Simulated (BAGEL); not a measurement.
**C2H4NOSi (SMILES C[SiH]N=C=O) at UHF/STO-3G (density fitting with qzvpp-jkfit)**

Aim: the vertical doublet–quartet gap of C2H4NOSi at UHF/STO-3G (density fitting with qzvpp-jkfit), from 2 runs. 

The results are computed with BAGEL 1.2.2.

2 further runs of the same task are left out: 2 set aside as unsound or not needed.

### 1 The system as given

The species is C2H4NOSi (9 atoms), meant as a doublet with charge 0. As SMILES, `C[SiH]N=C=O`. The coordinates come from a PBE0-D4/def2-TZVP relaxation. This is one conformer, not always the lowest.

Bond lengths: C1–Si2 1.865 Å, Si2–N3 1.715 Å, N3–C4 1.195 Å, C4–O5 1.166 Å, C1–H6 1.094 Å, C1–H7 1.091 Å, C1–H8 1.092 Å, Si2–H9 1.490 Å. Some angles: C1–Si2–N3 109.4°, Si2–N3–C4 161.1°, N3–C4–O5 178.3°, C1–Si2–H9 111.9°, N3–Si2–H9 107.3°, Si2–C1–H6 110.2°, Si2–C1–H7 111.1°, Si2–C1–H8 110.1°, H6–C1–H7 108.5°, H6–C1–H8 108.5°.

### 2 The energy at UHF/STO-3G (density fitting with qzvpp-jkfit)

The input, job.json:

```json
{ "bagel" : [

{
  "title" : "molecule",
  "basis" : "sto-3g",
  "df_basis" : "qzvpp-jkfit",
  "angstrom" : true,
  "geometry" : [
    { "atom" : "C", "xyz" : [      -0.230800,       0.936500,       1.233300 ] },
    { "atom" : "Si", "xyz" : [      -0.019100,       0.717300,      -0.606900 ] },
    { "atom" : "N", "xyz" : [       0.147000,      -0.951200,      -0.966600 ] },
    { "atom" : "C", "xyz" : [      -0.027700,      -2.022300,      -1.465700 ] },
    { "atom" : "O", "xyz" : [      -0.174100,      -3.081100,      -1.930900 ] },
    { "atom" : "H", "xyz" : [       0.625000,       0.510600,       1.765400 ] },
    { "atom" : "H", "xyz" : [      -1.138100,       0.442600,       1.585600 ] },
    { "atom" : "H", "xyz" : [      -0.298200,       1.998600,       1.479400 ] },
    { "atom" : "H", "xyz" : [       1.204500,       1.402700,      -1.110500 ] }
  ]
},

{ "title" : "uhf", "nopen" : 1 },

{ "title" : "print", "file" : "orbitals.molden", "orbitals" : true }

]}
```

Launch:

```sh
$ BAGEL_NUM_THREADS=1 BAGEL job.json > job.out
```

Output:

```text
* using 1 threads per process

  ===============================================================
  ===============================================================

  *** Geometry ***

  { "atom" : "C", "xyz" : [     -0.436149,      1.769729,      2.330599 ] },
  { "atom" : "Si", "xyz" : [     -0.036094,      1.355501,     -1.146875 ] },
  { "atom" : "N", "xyz" : [      0.277790,     -1.797507,     -1.826609 ] },
  { "atom" : "C", "xyz" : [     -0.052345,     -3.821593,     -2.769772 ] },
  { "atom" : "O", "xyz" : [     -0.329001,     -5.822435,     -3.648872 ] },
  { "atom" : "H", "xyz" : [      1.181079,      0.964894,      3.336123 ] },
  { "atom" : "H", "xyz" : [     -2.150697,      0.836393,      2.996350 ] },
  { "atom" : "H", "xyz" : [     -0.563516,      3.776807,      2.795661 ] },
  { "atom" : "H", "xyz" : [      2.276175,      2.650719,     -2.098541 ] },

  Number of auxiliary basis functions:      504

  Since a DF basis is specified, we compute 2- and 3-index integrals:
    o Being stored without compression. Storage requirement is 0.004 GB

  Number of basis functions:       33
  Number of electrons      :       45

    * METHOD: MOLECULE                             0.16

  *** Open-shell HF ***

  === Nuclear Repulsion ===
   190.7774305432

      * DIIS with orbital gradients will be used.

  === UHF iteration (sto-3g) ===
      0       -490.18810519          0.03516931           0.04
      1       -490.26528650          0.01879618           0.04
      2       -490.28173617          0.01042692           0.04
      3       -490.28899622          0.00160847           0.04
      4       -490.28934533          0.00058559           0.04
      5       -490.28953371          0.00011814           0.04
      6       -490.28959748          0.00005066           0.04
      7       -490.28962422          0.00004060           0.04
      8       -490.28965351          0.00002981           0.04
      9       -490.28967897          0.00001502           0.04
     10       -490.28968316          0.00000775           0.04
     11       -490.28968391          0.00000454           0.04
     12       -490.28968483          0.00000250           0.04
     13       -490.28968537          0.00000140           0.04
     14       -490.28968549          0.00000073           0.04
     15       -490.28968557          0.00000036           0.04
     16       -490.28968560          0.00000020           0.04
     17       -490.28968561          0.00000011           0.04
     18       -490.28968561          0.00000008           0.04
     19       -490.28968561          0.00000005           0.04
     20       -490.28968561          0.00000002           0.04
     21       -490.28968561          0.00000001           0.04
    * SCF iteration converged.

    * S^2 (UHF) is 0.7664

    * Permanent dipole moment:
           (    0.266035,    -1.162031,    -0.232827) a.u.

    * METHOD: UHF                                  0.91

    * METHOD: PRINT                                0.00

  ===============================================================
```

Run time: 1.2 s. Hardware: 1 thread of Arm Neoverse V2, shared host; peak memory 0.081 GiB.

### 3 The quartet at the same level

The input, calc.json:

```json
{ "bagel": [

{
  "title": "molecule",
  "basis": "sto-3g",
  "df_basis": "qzvpp-jkfit",
  "angstrom": "true",
  "geometry": [
    { "atom": "C", "xyz": [   -0.230800,    0.936500,    1.233300 ] },
    { "atom": "Si", "xyz": [   -0.019100,    0.717300,   -0.606900 ] },
    { "atom": "N", "xyz": [    0.147000,   -0.951200,   -0.966600 ] },
    { "atom": "C", "xyz": [   -0.027700,   -2.022300,   -1.465700 ] },
    { "atom": "O", "xyz": [   -0.174100,   -3.081100,   -1.930900 ] },
    { "atom": "H", "xyz": [    0.625000,    0.510600,    1.765400 ] },
    { "atom": "H", "xyz": [   -1.138100,    0.442600,    1.585600 ] },
    { "atom": "H", "xyz": [   -0.298200,    1.998600,    1.479400 ] },
    { "atom": "H", "xyz": [    1.204500,    1.402700,   -1.110500 ] }
  ]
},
{
  "title": "uhf",
  "nopen": 3
},
{
  "title": "print",
  "file": "orbitals.molden",
  "orbitals": "true"
}

]}
```

Launch:

```sh
$ BAGEL_NUM_THREADS=1 BAGEL calc.json > calc.out
```

Output:

```text
* using 1 threads per process

  ===============================================================
  ===============================================================

  *** Geometry ***

  { "atom" : "C", "xyz" : [     -0.436149,      1.769729,      2.330599 ] },
  { "atom" : "Si", "xyz" : [     -0.036094,      1.355501,     -1.146875 ] },
  { "atom" : "N", "xyz" : [      0.277790,     -1.797507,     -1.826609 ] },
  { "atom" : "C", "xyz" : [     -0.052345,     -3.821593,     -2.769772 ] },
  { "atom" : "O", "xyz" : [     -0.329001,     -5.822435,     -3.648872 ] },
  { "atom" : "H", "xyz" : [      1.181079,      0.964894,      3.336123 ] },
  { "atom" : "H", "xyz" : [     -2.150697,      0.836393,      2.996350 ] },
  { "atom" : "H", "xyz" : [     -0.563516,      3.776807,      2.795661 ] },
  { "atom" : "H", "xyz" : [      2.276175,      2.650719,     -2.098541 ] },

  Number of auxiliary basis functions:      504

  Since a DF basis is specified, we compute 2- and 3-index integrals:
    o Being stored without compression. Storage requirement is 0.004 GB

  Number of basis functions:       33
  Number of electrons      :       45

    * METHOD: MOLECULE                             0.16

  *** Open-shell HF ***

  === Nuclear Repulsion ===
   190.7774305432

      * DIIS with orbital gradients will be used.

  === UHF iteration (sto-3g) ===
      0       -489.90150872          0.02881863           0.04
      1       -490.03502876          0.01732855           0.04
      2       -490.06909960          0.00772956           0.04
      3       -490.07743421          0.00340899           0.04
      4       -490.08075160          0.00148737           0.04
      5       -490.08166319          0.00092963           0.04
      6       -490.08215601          0.00053404           0.04
      7       -490.08235087          0.00024232           0.04
      8       -490.08239284          0.00008331           0.04
      9       -490.08239804          0.00005580           0.04
[... 29 lines of this table left out ...]
     39       -490.08241982          0.00000002           0.04
     40       -490.08241982          0.00000001           0.04
     41       -490.08241982          0.00000001           0.04
     42       -490.08241982          0.00000001           0.04
    * SCF iteration converged.

    * S^2 (UHF) is 3.7582

    * Permanent dipole moment:
           (    0.252853,    -1.179115,    -0.266320) a.u.

    * METHOD: UHF                                  1.79

    * METHOD: PRINT                                0.00

  ===============================================================
```

It took 2.1 s on 1 thread of Arm Neoverse V2, shared host; peak memory 0.081 GiB.

### 4 Summary of results

Level: UHF/STO-3G (density fitting with qzvpp-jkfit).

```
                                        quantity          value
                           doublet: total energy  -490.28969 Eh
                          doublet: dipole moment         3.09 D
                                   doublet: ⟨S²⟩          0.766
                           quartet: total energy  -490.08242 Eh
                          quartet: dipole moment         3.14 D
                                   quartet: ⟨S²⟩          3.758
vertical energy of the quartet above the doublet       5.640 eV
```

What this shows: At this shape the quartet lies 5.64 eV (544 kJ/mol) above the doublet. In a minimal basis such a difference can be off by several eV, whatever the method.
